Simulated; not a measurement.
# Zn2CdTe3: properties of a relaxed candidate

This session takes a relaxed cell of Zn2CdTe3 and sets out to get the carriers' masses and repeat the electronic structure at other levels of theory.

Program: an electronic-structure code. Level of theory: DFT PBE, scalar-relativistic, plane waves, PAW, unless a step names another level. These are calculated values, not measurements.

1 further run of the same task is left out (set aside as unsound or not needed). Runs told in other sessions of the task aren't counted.

**1. The starting structure**

Symmetry: P6_3mc, No. 186, hexagonal system. The conventional cell has a = 4.457 Å, b = 4.457 Å, c = 22.111 Å, α = 90.00°, β = 90.00°, γ = 120.00°. Around Zn (site symmetry 3m) lie 4 Te at 2.69 to 2.71 Å. Zn (site symmetry 3m) is surrounded by 4 Te at 2.68 to 2.71 Å. Cd (site symmetry 3m) is surrounded by 4 Te at 2.81 to 2.85 Å. Te (site symmetry 3m) has 4 Zn at 2.69 to 2.71 Å in its first shell of neighbours. Te (site symmetry 3m) is surrounded by 3 Zn at 2.71 Å and 1 Cd at 2.85 Å. Te (site symmetry 3m) has 1 Zn at 2.68 Å and 3 Cd at 2.81 Å in its first shell of neighbours.

Coordinates:

```
Zn Cd Te
1.0
     4.45723    0.00000    0.00000
    -2.22862    3.86008    0.00000
     0.00000    0.00000   22.11144
Zn Cd Te
4 2 6
Cartesian
  0.0000 2.5734 0.0694
  0.0000 2.5734 14.6660
  2.2286 1.2867 3.6102
  2.2286 1.2867 11.1251
  0.0000 2.5734 7.4162
  2.2286 1.2867 18.4719
  0.0000 2.5734 2.7552
  0.0000 2.5734 10.2657
  0.0000 2.5734 17.3422
  2.2286 1.2867 6.2864
  2.2286 1.2867 13.8109
  2.2286 1.2867 21.3215
```

The cell was relaxed beforehand at this level, from a generated guess; it is a trial structure. At a tolerance of 0.02 Å it has space group P6_3mc (No. 186); it has 31.70 Å³/atom, an uncorrected energy of -0.44 eV/atom over the elements and, on its mesh, gap 0.73 eV.

**2. Seeking the band edges over the whole zone**

Contents of input.yaml:

```yaml
crystal:
  lattice:
    - [4.4572321909, 0.0, 0.0]
    - [-2.2286160954, 3.8600763079, 0.0]
    - [0.0, 0.0, 22.1114411]
  atoms:
    - { symbol: Zn, position: [0.3333333333, 0.6666666667, 0.003139] }
    - { symbol: Zn, position: [0.3333333333, 0.6666666667, 0.663275] }
    - { symbol: Zn, position: [0.6666666667, 0.3333333333, 0.163275] }
    - { symbol: Zn, position: [0.6666666667, 0.3333333333, 0.503139] }
    - { symbol: Cd, position: [0.3333333333, 0.6666666667, 0.3354] }
    - { symbol: Cd, position: [0.6666666667, 0.3333333333, 0.8354] }
    - { symbol: Te, position: [0.3333333333, 0.6666666667, 0.124606] }
    - { symbol: Te, position: [0.3333333333, 0.6666666667, 0.464273] }
    - { symbol: Te, position: [0.3333333333, 0.6666666667, 0.784307] }
    - { symbol: Te, position: [0.6666666667, 0.3333333333, 0.284307] }
    - { symbol: Te, position: [0.6666666667, 0.3333333333, 0.624606] }
    - { symbol: Te, position: [0.6666666667, 0.3333333333, 0.964273] }
basis:
  ecutwfc: 420
kpoints:
  mp_grid: { grid: [6, 6, 2] }
  band_path: { path: [VBM, CBM], npoints: 2 }
hamiltonian:
  xc: pbe
scf:
  occupations: { method: gaussian, width: 0.02 }
output:
  forces: false
  stress: false
  eigenvalues: true
checkpoint:
  read: start.run
  write: ck
  compress: false
  write_wavefunctions: false
  write_every: 100000
```

Started as:

```bash
> dft run input.yaml --threads 4 --pin off --max-ram 8192MiB --backend cpu --events-out ev --progress --plain --runs-dir out
```

Log, shortened:

```text
[...]
SCF converged after 3 iterations
Free energy (F): -71670.095962 eV
[...]
E sigma→0 (E₀):  -71670.095962 eV
Fermi energy:    7.036404 eV
[...]
--- Band table (eV; the first three rows and the last of 14) ---
[...]
```

Run time: 46 s. Hardware: 4 threads of Intel Xeon Platinum 8375C at 2.90GHz (Ice Lake), shared host; peak memory 1.7 GiB.

start.run is the saved state of the run that this one goes on from.

**3. Eigenvalues a small step from each edge**

input.yaml: that of step 2 with these lines changed.

```diff
@@ -22,3 +22,2 @@
   mp_grid: { grid: [6, 6, 2] }
-  band_path: { path: [VBM, CBM], npoints: 2 }
 hamiltonian:
@@ -31,2 +30,35 @@
   eigenvalues: true
+  eigenstates:
+    kpoints:
+      - [0.0, 0.0, 0.0]
+      - [0.014187811, -0.007093905, 0.0]
+      - [-0.014187811, 0.007093905, 0.0]
+      - [0.0, 0.012287005, 0.0]
+      - [0.0, -0.012287005, 0.0]
+      - [0.0, 0.0, 0.070382903]
+      - [0.0, 0.0, -0.070382903]
+      - [0.010032297, 0.003672076, 0.0]
+      - [-0.010032297, -0.003672076, 0.0]
+      - [0.010032297, -0.005016149, 0.049768228]
+      - [-0.010032297, 0.005016149, -0.049768228]
+      - [0.0, 0.008688224, 0.049768228]
+      - [0.0, -0.008688224, -0.049768228]
+      - [0.008191336, 0.002998237, 0.040635588]
+      - [-0.008191336, -0.002998237, -0.040635588]
+      - [0.0, 0.0, 0.0]
+      - [0.014187811, -0.007093905, 0.0]
+      - [-0.014187811, 0.007093905, 0.0]
+      - [0.0, 0.012287005, 0.0]
+      - [0.0, -0.012287005, 0.0]
+      - [0.0, 0.0, 0.070382903]
+      - [0.0, 0.0, -0.070382903]
+      - [0.010032297, 0.003672076, 0.0]
+      - [-0.010032297, -0.003672076, 0.0]
+      - [0.010032297, -0.005016149, 0.049768228]
+      - [-0.010032297, 0.005016149, -0.049768228]
+      - [0.0, 0.008688224, 0.049768228]
+      - [0.0, -0.008688224, -0.049768228]
+      - [0.008191336, 0.002998237, 0.040635588]
+      - [-0.008191336, -0.002998237, -0.040635588]
+    e_range: [-2.231069, 2.231069]
 checkpoint:
```

Started as:

```bash
> dft run input.yaml --threads 4 --pin off --max-ram 8192MiB --backend cpu --events-out ev --progress --plain --runs-dir out
```

Log, shortened:

```text
Warning: checkpoint.read: basis.xc_grid differs: saved 2, current 1 (points along each axis for each point of the dense box; where the key is left out runs that use forces, runs that use the stress, dielectric runs by a finite field, finite-displacement phonons, runs of [...]
Warning: RAYON_NUM_THREADS=4 ignored (pool sized by the plan → 4); use --threads N
[...]
Pseudopotentials: kind: paw
Pseudopotential: Zn, paw, valence charge 12, recommended cutoff 420 eV (normal), Zn.paw
Pseudopotential: Cd, paw, valence charge 20, recommended cutoff 420 eV (normal), Cd.paw
[...]
Symmetry: 12 space group operations
Space group: P63mc (ITA 186), of the structure as read, at distance tolerance 7.2e-5 Å
k-points: 14 of 72
[...]
SCF iter   1: F=—  HF=-71670.095807 eV  |F-HF|=—  |Δ(HF+E_count)|=         —  Δρ=3.61e-6  dr2=5.30e-8  ethr=2.08e-7  ⟨swp⟩=3.9  Hψ=10631  notcnv=0
[...]
SCF iter   3: F=-71670.095962 eV  HF=-71670.095962 eV  |F-HF|=1.78e-8  |Δ(HF+E_count)|=   4.25e-8  Δρ=1.09e-6  dr2=6.88e-9  ethr=9.49e-12  ⟨swp⟩=1.0  Hψ=3806  notcnv=0
[...]
NSCF: frozen V_eff on 30 k-points
SCF converged after 3 iterations
Free energy (F): -71670.095962 eV
[...]
E sigma→0 (E₀):  -71670.095962 eV
Fermi energy:    7.036404 eV
[...]
--- Band table (eV; the first three rows and the last of 14) ---
[...]
```

Wall time 33 s (4 threads of Intel Xeon Platinum 8375C at 2.90GHz (Ice Lake), shared host); peak memory 1.7 GiB.

The search puts the valence top at k = (0.000, 0.000, 0.000) and the conduction bottom at (0.000, 0.000, 0.000), 0.73 eV apart.

Curvature masses (electron masses; step 0.02 1/Å; n/a where the band is flat or the point is no extremum):

| carrier | band | x | y | z | [110] | [101] | [011] | [111] |
| --- | --- | --- | --- | --- | --- | --- | --- | --- |
| hole | 92 | 1.19 | 1.20 | 1.49 | 1.19 | 1.32 | 1.33 | 1.28 |
| hole | 91 | 0.07 | 0.07 | 1.49 | 0.07 | 0.15 | 0.15 | 0.11 |
| electron | 93 | 0.07 | 0.07 | 0.07 | 0.07 | 0.07 | 0.07 | 0.07 |

Spin-orbit coupling is left out. With atoms this heavy it can split or remix the bands at the edges, so these masses can change.

(Part 1 of 3 ends here.)
